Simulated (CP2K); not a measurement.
**Pade/SZV-MOLOPT-SR-GTH (core potential) run of ScF3 (SMILES [F][Sc]([F])[F])**

Aim: the energy change on altering one bond length of ScF3 at Pade/SZV-MOLOPT-SR-GTH (core potential), from 2 runs. 

The results are computed with CP2K 2026.2.

5 further runs of the same task are left out: 5 that didn't finish.

## 1. The molecule

ScF3 has 4 atoms, charge 0, and is taken as a singlet. SMILES: `[F][Sc]([F])[F]`. The coordinates come from a PBE0-D4/def2-TZVP relaxation.

Bond lengths: F1–Sc2 1.838 Å, Sc2–F3 1.838 Å, Sc2–F4 1.838 Å. Angles: F1–Sc2–F3 120.0°, F1–Sc2–F4 120.0°, F3–Sc2–F4 120.0°.

## 2. The energy at Pade/SZV-MOLOPT-SR-GTH (core potential)

Contents of molecule.xyz:

```xyz
4

F      0.863200     0.327000     1.588200
Sc     0.014000    -0.014900    -0.005100
F     -0.169100    -1.745500    -0.595100
F     -0.652500     1.373000    -1.008300
```

Contents of gas.inp:

```
&FORCE_EVAL
 METHOD QUICKSTEP
 &DFT
  BASIS_SET_FILE_NAME BASIS_MOLOPT
  POTENTIAL_FILE_NAME GTH_POTENTIALS
  &QS
   METHOD GPW
   EPS_DEFAULT 1.0E-10
  &END QS
  &MGRID
   CUTOFF 400
   REL_CUTOFF 50
   NGRIDS 4
  &END MGRID
  &POISSON
   PERIODIC NONE
   POISSON_SOLVER MULTIPOLE
  &END POISSON
  &SCF
   SCF_GUESS ATOMIC
   EPS_SCF 1.0E-06
   MAX_SCF 50
   &OT
    MINIMIZER DIIS
    PRECONDITIONER FULL_SINGLE_INVERSE
   &END OT
   &OUTER_SCF
    EPS_SCF 1.0E-06
    MAX_SCF 8
   &END OUTER_SCF
  &END SCF
  &XC
   &XC_FUNCTIONAL PADE
   &END XC_FUNCTIONAL
  &END XC
  &PRINT
   &MOMENTS
    PERIODIC F
    REFERENCE COM
    MAX_MOMENT 1
   &END MOMENTS
   &MO_CUBES
    NLUMO 1
    NHOMO -1
    WRITE_CUBE F
   &END MO_CUBES
   &HIRSHFELD OFF
   &END HIRSHFELD
  &END PRINT
 &END DFT
 &SUBSYS
  &CELL
   ABC 8.5 10.1 9.6
   PERIODIC NONE
  &END CELL
  &TOPOLOGY
   COORD_FILE_NAME molecule.xyz
   COORD_FILE_FORMAT XYZ
   &CENTER_COORDINATES
   &END CENTER_COORDINATES
  &END TOPOLOGY
  &KIND F
   BASIS_SET SZV-MOLOPT-SR-GTH-q7
   POTENTIAL GTH-PADE-q7
  &END KIND
  &KIND Sc
   BASIS_SET SZV-MOLOPT-SR-GTH-q11
   POTENTIAL GTH-PADE-q11
  &END KIND
 &END SUBSYS
&END FORCE_EVAL

&GLOBAL
 PROJECT_NAME gas
 RUN_TYPE ENERGY
 PRINT_LEVEL MEDIUM
&END GLOBAL
```

The run is started by

```bash
OMP_NUM_THREADS=1 cp2k.psmp gas.inp > gas.out
```

The log of the run:

```text
CP2K| version string:                                       CP2K version 2026.2
[...]
 GLOBAL| Method name                                                        CP2K
[...]
 GLOBAL| Run type                                                         ENERGY
[...]
 DFT| Spin restricted Kohn-Sham (RKS) calculation                            RKS
 DFT| Multiplicity                                                             1
[...]
 DFT| Charge                                                                   0
[...]
 FUNCTIONAL| PADE:
 QS| Method:                                                                 GPW
[...]
 QS| Density cutoff [a.u.]:                                                200.0
[...]
 QS| Relative density cutoff [a.u.]:                                        25.0
[...]
                             - Atoms:                                          4
[...]
                             - Spherical basis functions:                     22
[...]
 Number of electrons:                                                         32
[...]
     1 OT DIIS     0.80E-01    0.3     0.34038028      -117.4984775190 -1.17E+02
[...]
    44 OT DIIS     0.80E-01    0.3     0.00000094      -119.3326981346 -9.33E-11
  *** SCF run converged in    44 steps ***
[...]
  Overlap energy of the core charge distribution:               0.00000000000029
  Self energy of the core charge distribution:               -278.42155181615948
  Core Hamiltonian energy:                                     77.28540583848189
  Hartree energy:                                             101.81824544873227
  Exchange-correlation energy:                                -20.01479760566566
  Total energy:                                              -119.33269813461069
[...]
                     Mulliken Population Analysis
 #  Atom  Element  Kind  Atomic population                           Net charge
       1     F        1          7.443133                             -0.443133
       2     Sc       2          9.670473                              1.329527
       3     F        1          7.443069                             -0.443069
       4     F        1          7.443325                             -0.443325
 # Total charge                             32.000000                 -0.000000
[...]
  Dipole moment [Debye]
    X=  0.3001663E-02 Y=  0.1454209E-02 Z=  0.2074343E-02  Total=      0.0039278
[...]
 HOMO - LUMO gap [eV] :    4.349849
 ENERGY| Total FORCE_EVAL ( QS ) energy [hartree]           -119.332698134610695
[...]
```

Wall time 15 s (1 thread of Arm Neoverse V1, shared host); peak memory 0.64 GiB.

## 3. The distorted shape, same level

Contents of molecule.xyz:

```xyz
4

F      1.287779     0.497941     2.384810
Sc     0.014000    -0.014900    -0.005100
F     -0.169100    -1.745500    -0.595100
F     -0.652500     1.373000    -1.008300
```

Contents of qs.inp:

```
&GLOBAL
   PROJECT qs
   RUN_TYPE ENERGY
   PRINT_LEVEL MEDIUM
&END GLOBAL

&FORCE_EVAL
   METHOD QUICKSTEP
   &DFT
      BASIS_SET_FILE_NAME BASIS_MOLOPT
      POTENTIAL_FILE_NAME GTH_POTENTIALS
      &QS
         METHOD GPW
         EPS_DEFAULT 1.0E-10
      &END QS
      ! plane-wave cutoff in Ry
      &MGRID
         CUTOFF 400
         REL_CUTOFF 50
         NGRIDS 4
      &END MGRID
      ! no periodic images
      &POISSON
         PERIODIC NONE
         POISSON_SOLVER MULTIPOLE
      &END POISSON
      ! self-consistent field
      &SCF
         SCF_GUESS ATOMIC
         EPS_SCF 1.0E-06
         MAX_SCF 30
         &OT
            MINIMIZER DIIS
            PRECONDITIONER FULL_ALL
         &END OT
         &OUTER_SCF
            EPS_SCF 1.0E-06
            MAX_SCF 10
         &END OUTER_SCF
      &END SCF
      ! exchange and correlation
      &XC
         &XC_FUNCTIONAL PADE
         &END XC_FUNCTIONAL
      &END XC
      &PRINT
         &MOMENTS
            PERIODIC F
            REFERENCE COM
            MAX_MOMENT 1
         &END MOMENTS
         &MO_CUBES
            NLUMO 3
            NHOMO -1
            WRITE_CUBE F
         &END MO_CUBES
         &HIRSHFELD OFF
         &END HIRSHFELD
      &END PRINT
   &END DFT
   ! structure
   &SUBSYS
      &CELL
         ABC 8.9 10.1 10.4
         PERIODIC NONE
      &END CELL
      &TOPOLOGY
         COORD_FILE_NAME molecule.xyz
         COORD_FILE_FORMAT XYZ
         &CENTER_COORDINATES
         &END CENTER_COORDINATES
      &END TOPOLOGY
      &KIND F
         BASIS_SET SZV-MOLOPT-SR-GTH-q7
         POTENTIAL GTH-PADE-q7
      &END KIND
      &KIND Sc
         BASIS_SET SZV-MOLOPT-SR-GTH-q11
         POTENTIAL GTH-PADE-q11
      &END KIND
   &END SUBSYS
&END FORCE_EVAL
```

The run is started by

```bash
OMP_NUM_THREADS=1 cp2k.psmp -i qs.inp -o qs.out
```

The log of the run:

```text
CP2K| version string:                                       CP2K version 2026.2
[...]
 GLOBAL| Method name                                                        CP2K
[...]
 GLOBAL| Run type                                                         ENERGY
[...]
 DFT| Spin restricted Kohn-Sham (RKS) calculation                            RKS
 DFT| Multiplicity                                                             1
[...]
 DFT| Charge                                                                   0
[...]
 FUNCTIONAL| PADE:
 QS| Method:                                                                 GPW
[...]
 QS| Density cutoff [a.u.]:                                                200.0
[...]
 QS| Relative density cutoff [a.u.]:                                        25.0
[...]
                             - Atoms:                                          4
[...]
                             - Spherical basis functions:                     22
[...]
 Number of electrons:                                                         32
[...]
     1 OT DIIS     0.15E+00    0.3     0.31703450      -117.3604124887 -1.17E+02
[...]
    12 OT DIIS     0.15E+00    0.3     0.00000088      -119.2237406620 -8.95E-11
  *** SCF run converged in    12 steps ***
[...]
  Overlap energy of the core charge distribution:               0.00000000000019
  Self energy of the core charge distribution:               -278.42155181615948
  Core Hamiltonian energy:                                     76.91959773399903
  Hartree energy:                                             102.15565841356310
  Exchange-correlation energy:                                -19.87744499338053
  Total energy:                                              -119.22374066197773
[...]
                     Mulliken Population Analysis
 #  Atom  Element  Kind  Atomic population                           Net charge
       1     F        1          7.466942                             -0.466942
       2     Sc       2          9.723677                              1.276323
       3     F        1          7.404550                             -0.404550
       4     F        1          7.404830                             -0.404830
 # Total charge                             32.000000                  0.000000
[...]
  Dipole moment [Debye]
    X= -0.1103087E+01 Y= -0.4444658E+00 Z= -0.2068828E+01  Total=      2.3862941
[...]
 HOMO - LUMO gap [eV] :    0.536058
 ENERGY| Total FORCE_EVAL ( QS ) energy [hartree]           -119.223740661977729
[...]
```

It took 15 s on 1 thread of Arm Neoverse V1, shared host; peak memory 0.66 GiB.

## 4. Outcome

Level: Pade/SZV-MOLOPT-SR-GTH (core potential).

| quantity | value |
| --- | --- |
| first shape: total energy | -119.33270 Eh |
| first shape: dipole moment | 0.00 D |
| first shape: HOMO energy | -7.63 eV |
| first shape: LUMO energy | -3.28 eV |
| first shape: HOMO–LUMO gap | 4.35 eV |
| distorted shape: total energy | -119.22374 Eh |
| distorted shape: dipole moment | 2.39 D |
| distorted shape: HOMO energy | -4.76 eV |
| distorted shape: LUMO energy | -4.22 eV |
| distorted shape: HOMO–LUMO gap | 0.54 eV |
| energy change with the F1–Sc2 bond stretched from 1.838 to 2.756 Å | 2.965 eV |

**Reading.** With the F1–Sc2 bond stretched from 1.838 to 2.756 Å the energy rises by 2.96 eV (68 kcal/mol). The first shape isn't relaxed at this level, so the change isn't measured from a minimum. A restricted reference can't describe the breaking bond well at this length. The minimal basis adds a large error of its own.
